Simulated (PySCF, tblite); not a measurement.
**C₃H₆BrClSi: geometry, infrared bands and NMR shifts**

What infrared bands and NMR shifts should C₃H₆BrClSi (`Cl/C=C/C[SiH2]Br`) show?

Programs: tblite 0.8.0 and PySCF 2.14.0, with density-fitted response routines of our own. Each step states its level of theory. These are calculated values for one molecule in the gas phase, unless marked as measured. Atoms are numbered from 0 throughout.

**1. The molecule as given**

12 atoms, charge 0, multiplicity 1; geometry from: force field or distance geometry start.

Bonds of the start (Å): Cl0–C1 1.73, C1–C2 1.34, C2–C3 1.52, C3–Si4 1.87, Si4–Br5 2.22, C1–H6 1.08, C2–H7 1.09, C3–H8 1.11, C3–H9 1.09, Si4–H10 1.49, Si4–H11 1.48.

**2. Geometry optimisation with GFN2-xTB**

The job: settings as JSON, then the geometry in Å.

```
{"job": {"kind": "relax", "xc": "GFN2-xTB", "basis": "xTB"}, "charge": 0, "multiplicity": 1}
Cl     3.565300    -0.022600    -0.254300
C      1.911300    -0.363000    -0.612000
C      0.973100    -0.358800     0.339200
C     -0.483500    -0.661700     0.050700
Si    -1.682500     0.745100     0.328200
Br    -1.283200     2.328400    -1.182300
H      1.755300    -0.585400    -1.653700
H      1.242400    -0.122500     1.370100
H     -0.771400    -1.498300     0.719500
H     -0.606300    -1.042900    -0.961100
H     -3.080500     0.269500     0.141600
H     -1.538800     1.311600     1.688100
```

Launch:

```sh
$ OMP_NUM_THREADS=1 python probes_run.py task.json out
```

The driver reads the jobs from task.json and runs them one after another.

The program printed:

```text
step      E/eV     max force
  0    -540.54017    1.344
  1    -540.58184    0.498
  2    -540.59286    0.371
  3    -540.59843    0.245
  4    -540.60579    0.203
  5    -540.60855    0.161
  6    -540.61098    0.128
  7    -540.61281    0.097
  8    -540.61443    0.110
  9    -540.61548    0.098
 10    -540.61629    0.074
 11    -540.61706    0.088
 12    -540.61791    0.108
 13    -540.61868    0.084
 14    -540.61926    0.065
 15    -540.61974    0.073
 16    -540.62026    0.077
 17    -540.62083    0.085
 18    -540.62139    0.083
 19    -540.62197    0.076
 20    -540.62265    0.091
 21    -540.62347    0.102
 22    -540.62430    0.091
 23    -540.62497    0.074
 24    -540.62550    0.074
 25    -540.62603    0.077
 26    -540.62651    0.061
 27    -540.62684    0.045
 28    -540.62709    0.040
 29    -540.62734    0.053
 30    -540.62772    0.067
 31    -540.62825    0.082
 32    -540.62884    0.071
 33    -540.62926    0.051
 34    -540.62951    0.037
 35    -540.62969    0.038
 36    -540.62991    0.043
 37    -540.63020    0.045
 38    -540.63050    0.041
 39    -540.63073    0.054
 40    -540.63091    0.054
 41    -540.63111    0.045
 42    -540.63141    0.057
 43    -540.63177    0.060
 44    -540.63207    0.047
 45    -540.63229    0.049
 46    -540.63251    0.049
 47    -540.63288    0.069
 48    -540.63352    0.081
 49    -540.63437    0.078
 50    -540.63506    0.058
 51    -540.63541    0.042
 52    -540.63560    0.037
 53    -540.63587    0.065
 54    -540.63631    0.069
 55    -540.63681    0.098
 56    -540.63716    0.058
 57    -540.63744    0.045
 58    -540.63762    0.034
 59    -540.63775    0.043
 60    -540.63783    0.028
 61    -540.63786    0.014
 62    -540.63787    0.011
 63    -540.63788    0.010
 64    -540.63790    0.014
 65    -540.63790    0.009
```

The steps of the relaxation: (not every step is listed)

| step | energy from step 0 (eV) | largest force (eV/Å) |
| --- | --- | --- |
| 0 | 0.0000 | 1.3438 |
| 1 | -0.0417 | 0.4984 |
| 2 | -0.0527 | 0.3713 |
| 3 | -0.0583 | 0.2455 |
| 4 | -0.0656 | 0.2030 |
| 5 | -0.0684 | 0.1606 |
| 6 | -0.0708 | 0.1277 |
| 7 | -0.0726 | 0.0973 |
| 8 | -0.0743 | 0.1101 |
| 13 | -0.0785 | 0.0845 |
| 18 | -0.0812 | 0.0831 |
| 23 | -0.0848 | 0.0740 |
| 28 | -0.0869 | 0.0399 |
| 33 | -0.0891 | 0.0510 |
| 38 | -0.0903 | 0.0408 |
| 43 | -0.0916 | 0.0603 |
| 48 | -0.0933 | 0.0813 |
| 53 | -0.0957 | 0.0653 |
| 58 | -0.0974 | 0.0335 |
| 60 | -0.0977 | 0.0276 |
| 61 | -0.0977 | 0.0136 |
| 62 | -0.0977 | 0.0110 |
| 63 | -0.0977 | 0.0105 |
| 64 | -0.0977 | 0.0143 |
| 65 | -0.0977 | 0.0087 |

Close pairs (by a distance rule), those that changed most:

| bond | before (Å) | after (Å) | change (Å) |
| --- | --- | --- | --- |
| C3–Si4 | 1.869 | 1.906 | +0.037 |
| Si4–H10 | 1.488 | 1.456 | -0.033 |
| C2–C3 | 1.515 | 1.490 | -0.026 |
| Si4–H11 | 1.480 | 1.454 | -0.026 |
| C3–H8 | 1.109 | 1.090 | -0.019 |
| C1–C2 | 1.336 | 1.323 | -0.013 |
| C2–H7 | 1.091 | 1.081 | -0.010 |
| Si4–Br5 | 2.224 | 2.215 | -0.010 |

The end geometry stands in the next job.

**3. Harmonic vibrations with GFN2-xTB**

The job: settings as JSON, then the geometry in Å.

```
{"job": {"kind": "ir", "xc": "GFN2-xTB", "basis": "xTB"}, "charge": 0, "multiplicity": 1}
Cl     3.432351     0.223789    -0.264008
C      1.800893    -0.214062    -0.590970
C      0.924849    -0.469888     0.367260
C     -0.500969    -0.811084     0.103771
Si    -1.602700     0.729077     0.319427
Br    -1.037891     2.153076    -1.279982
H      1.565554    -0.255841    -1.643483
H      1.220677    -0.400041     1.404525
H     -0.827761    -1.587786     0.794873
H     -0.613396    -1.198039    -0.910429
H     -3.006141     0.414093     0.095916
H     -1.354268     1.416021     1.577071
```

The program printed:

```text
mode    cm-1     km/mol
  1      30.4      2.57
  2      56.6      2.51
  3     132.7      2.86
  4     139.7      4.09
  5     250.8      0.79
  6     294.5     11.05
  7     396.1      3.49
  8     417.8      8.23
  9     496.0     84.29
 10     586.1      3.71
 11     676.3    141.57
 12     700.0     67.45
 13     751.3     28.22
 14     766.8    249.54
 15     773.3    250.60
 16     845.7    120.18
 17     985.1     23.24
 18    1052.7     29.89
 19    1129.6     28.93
 20    1198.4     14.27
 21    1227.1     54.29
 22    1274.4      1.22
 23    1456.0      7.65
 24    1674.1      5.26
 25    2330.8    326.89
 26    2347.2    158.77
 27    2976.4     30.34
 28    2987.7     15.20
 29    3072.1      1.05
 30    3081.6     31.44
```

The strongest bands and the atoms that carry them (share of the mass-weighted mode):

| cm⁻¹ | km/mol | atoms |
| --- | --- | --- |
| 496 | 84.3 | H10 30 %, H11 27 %, Si4 16 % |
| 676 | 141.6 | H11 32 %, H10 31 %, C3 14 %, H8 12 % |
| 700 | 67.5 | H6 21 %, C1 19 %, C2 17 %, H7 13 % |
| 767 | 249.5 | H10 38 %, H11 32 %, Si4 11 % |
| 773 | 250.6 | C3 23 %, Si4 15 %, H10 12 %, C1 11 % |
| 846 | 120.2 | C1 32 %, C3 16 %, H9 15 %, H8 12 % |
| 2331 | 326.9 | H10 81 %, H11 15 % |
| 2347 | 158.8 | H11 82 %, H10 16 % |

**4. Shielding tensors: PBE0/pcSseg-1**

Settings changed since step 3:

```diff
@@ -1,2 +1,2 @@
-{"job": {"kind": "ir", "xc": "GFN2-xTB", "basis": "xTB"}, "charge": 0, "multiplicity": 1}
+{"job": {"kind": "nmr", "xc": "PBE0", "basis": "pcSseg-1"}, "charge": 0, "multiplicity": 1}
 Cl     3.432351     0.223789    -0.264008
```

Method: GIAO PBE0/pcSseg-1 NMR shielding, non-relativistic, gas phase.

The program printed:

```text
coarse grid: 50432 points
cycle   1  E = -3440.7331986146  dE = -6.244e-01  |g| = 7.362e-01  |ddm| = 3.290e+00
cycle   2  E = -3440.7370789137  dE = -3.880e-03  |g| = 4.383e-01  |ddm| = 6.511e-01
cycle   3  E = -3440.7596354387  dE = -2.256e-02  |g| = 1.894e-01  |ddm| = 4.391e-01
cycle   4  E = -3440.7679974272  dE = -8.362e-03  |g| = 5.760e-02  |ddm| = 1.882e-01
cycle   5  E = -3440.7687742728  dE = -7.768e-04  |g| = 1.109e-02  |ddm| = 5.837e-02
cycle   6  E = -3440.7688045200  dE = -3.025e-05  |g| = 2.167e-03  |ddm| = 1.198e-02
cycle   7  E = -3440.7688054057  dE = -8.857e-07  |g| = 6.336e-04  |ddm| = 2.850e-03
final grid: 102608 points
cycle   8  E = -3440.7688256924  dE =  7.255e-09  |g| = 7.414e-04  |ddm| = 1.975e-03
cycle   9  E = -3440.7688255897  dE =  1.027e-07  |g| = 9.671e-04  |ddm| = 1.917e-03
cycle  10  E = -3440.7688258342  dE = -2.446e-07  |g| = 5.849e-05  |ddm| = 1.097e-03
cycle  11  E = -3440.7688258350  dE = -7.922e-10  |g| = 6.816e-06  |ddm| = 6.698e-05
converged SCF energy = -3440.7688258350

GIAO shielding tensors (ppm)
atom      isotropic    diamagn.    paramagn.     s11        s22        s33       span
  0 Cl     741.072    1145.267    -404.195    528.523    703.458    991.235    462.712
  1 C       53.892     252.290    -198.399    -44.760     86.195    120.241    165.000
  2 C       54.163     256.152    -201.990    -54.267     69.743    147.012    201.279
  3 C      162.578     252.168     -89.590    149.588    166.051    172.096     22.508
  4 Si     363.401     877.537    -514.135    303.458    379.488    407.257    103.799
  5 Br    2800.524    3125.359    -324.835   2644.300   2876.900   2880.371    236.071
  6 H       25.597      30.559      -4.961     21.938     25.362     29.492      7.554
  7 H       25.814      31.402      -5.588     22.649     25.765     29.028      6.379
  8 H       29.728      30.005      -0.277     24.825     27.679     36.679     11.855
  9 H       29.779      31.229      -1.450     26.745     28.016     34.576      7.831
 10 H       26.386      27.445      -1.059     21.488     24.677     32.993     11.505
 11 H       26.684      27.968      -1.284     22.229     24.585     33.237     11.008
```

Run time: 70 s. Hardware: 1 thread of Intel Xeon at 2.50GHz, shared host; peak memory 0.84 GiB.

The references, computed at this level on geometries of the same kind, shield at (ppm): 1H TMS 31.72, 13C TMS 186.9, 29Si TMS 349.2, 35Cl HCl 950, 79Br HBr 2622. Their shielding less the atom's gives the shift. The references are single molecules in the gas phase. Atoms listed in one row are averaged.

| atoms | environment | σ (ppm) | δ (ppm) | δ scaled to CDCl3 |
| --- | --- | --- | --- | --- |
| C1 | alkene CH | 53.9 | 133.0 | 127.9 |
| C2 | alkene CH | 54.2 | 132.8 | 127.7 |
| C3 | allylic sp3 CH2 bonded to Si | 162.6 | 24.3 | 21.8 |
| H6 | hydrogen on an alkene CH | 25.60 | 6.12 | 5.87 |
| H7 | hydrogen on an alkene CH | 25.81 | 5.90 | 5.67 |
| H10, H11 | hydrogen on a silicon bonded to C, Br | 26.53 | 5.18 | – |
| H8, H9 | hydrogen on an allylic sp3 CH2 bonded to Si | 29.75 | 1.96 | 1.96 |
| Cl0 | chlorine bonded to C | 741 | 209 | – |
| Si4 | silicon bonded to C, Br, 2 H | 363.4 | -14.2 | – |
| Br5 | bromine bonded to Si | 2801 | -178 | – |

The scaled column applies a straight-line fit of computed shieldings to shifts measured in CDCl3, with any fitted terms for Cl, Br or S neighbours (root-mean-square error 0.16 ppm for H, 1.9 ppm for C).

The run also stored atomic charges by several schemes (e):

| atoms | Mulliken | IAO | Hirshfeld | ESP fit |
| --- | --- | --- | --- | --- |
| Cl0 | -0.10 | -0.03 | -0.04 | -0.07 |
| C1 | -0.11 | -0.18 | -0.04 | -0.26 |
| C2 | -0.15 | -0.15 | -0.06 | -0.18 |
| C3 | -0.48 | -0.54 | -0.15 | -0.12 |
| Si4 | 0.74 | 0.74 | 0.34 | 0.22 |
| Br5 | -0.37 | -0.27 | -0.11 | -0.16 |

Mayer bond orders: Cl0–C1 1.03, C1–C2 1.83, C2–C3 1.04, C3–Si4 0.89, Si4–Br5 0.94.

The fields below are evaluated on a grid from the run's orbitals.

Frontier orbitals at PBE0/pcSseg-1, with the share of their density that lies nearest to each atom:

| orbital | energy (eV) | lies on |
| --- | --- | --- |
| HOMO | -7.12 | Cl0 28 %; C1, C2 about 25 % each |
| LUMO | -0.26 | C1, C2 about 28 % each; H6, H7 about 8 % each; Cl0 6 % |

ELF in a plane through or near 5 of the atoms.

Ten even steps from '0' (0.00) to '9' (1.00):
```
0000000000000000000000000000
0000000000000000000000000000
0000000000000000000000000000
0000000000000000000000000000
0000000000000178710000000000
0000000000000399960000000000
0000000013321499950000000000
0000000025654589820013200000
0002331148857813863699950000
0015775466865868811999992000
0026887655374347422799992000
0026887554652002411589960000
0014787314520046787310000000
0002565200100475137520000000
0000122000002782655862000000
0000000000003684337863000000
0000000000001467788641000000
0000000000000123444310000000
0000000000000000111000000000
0000000000000000000000000000
```
The map spans 11.8 Å across and 10.0 Å up, centred on the molecule. Atoms in the plane (x, y in Å): C1 (-1.9, -0.3), C3 (0.3, 0.8), Br5 (1.2, -2.4), H8 (0.6, 1.8), H10 (3.0, -0.1).

On the surface of density 0.002 e/bohr³ the electrostatic potential runs from -0.64 V near Cl0 to 1.45 V near H8.

**5. Results**

| quantity | value |
| --- | --- |
| strongest single infrared mode (GFN2-xTB) | 2331 cm⁻¹, 327 km/mol |
| zero-point energy (GFN2-xTB) | 48.8 kcal/mol |
| 13C shifts against TMS (PBE0/pcSseg-1) | 133.0, 132.8, 24.3 ppm |
| 1H shifts against TMS (PBE0/pcSseg-1, means over atoms taken as alike) | 6.12, 5.90, 5.18, 1.96 ppm |
| 35Cl shifts against HCl (PBE0/pcSseg-1) | 209 ppm |
| 29Si shifts against TMS (PBE0/pcSseg-1) | -14.2 ppm |
| 79Br shifts against HBr (PBE0/pcSseg-1) | -178 ppm |
| surface potential, least and greatest | -0.64 V and 1.45 V |

In words: Over 65 steps the energy fell by 0.098 eV; of the close pairs, C3–Si4 changed most, 1.869 to 1.906 Å. All 30 modes are real, so the xTB geometry is a minimum. The strongest single mode, at 2331 cm⁻¹, moves mainly H10. GFN2-xTB is a fitted tight-binding method: band positions and strengths are rough. Its intensities can rank the bands wrongly. At PBE0/pcSseg-1: Shielding is most anisotropic at Cl0 (span 463 ppm, paramagnetic term -404 ppm). Spin-orbit coupling is left out, which matters for shieldings and couplings at and beside the heavy atoms.
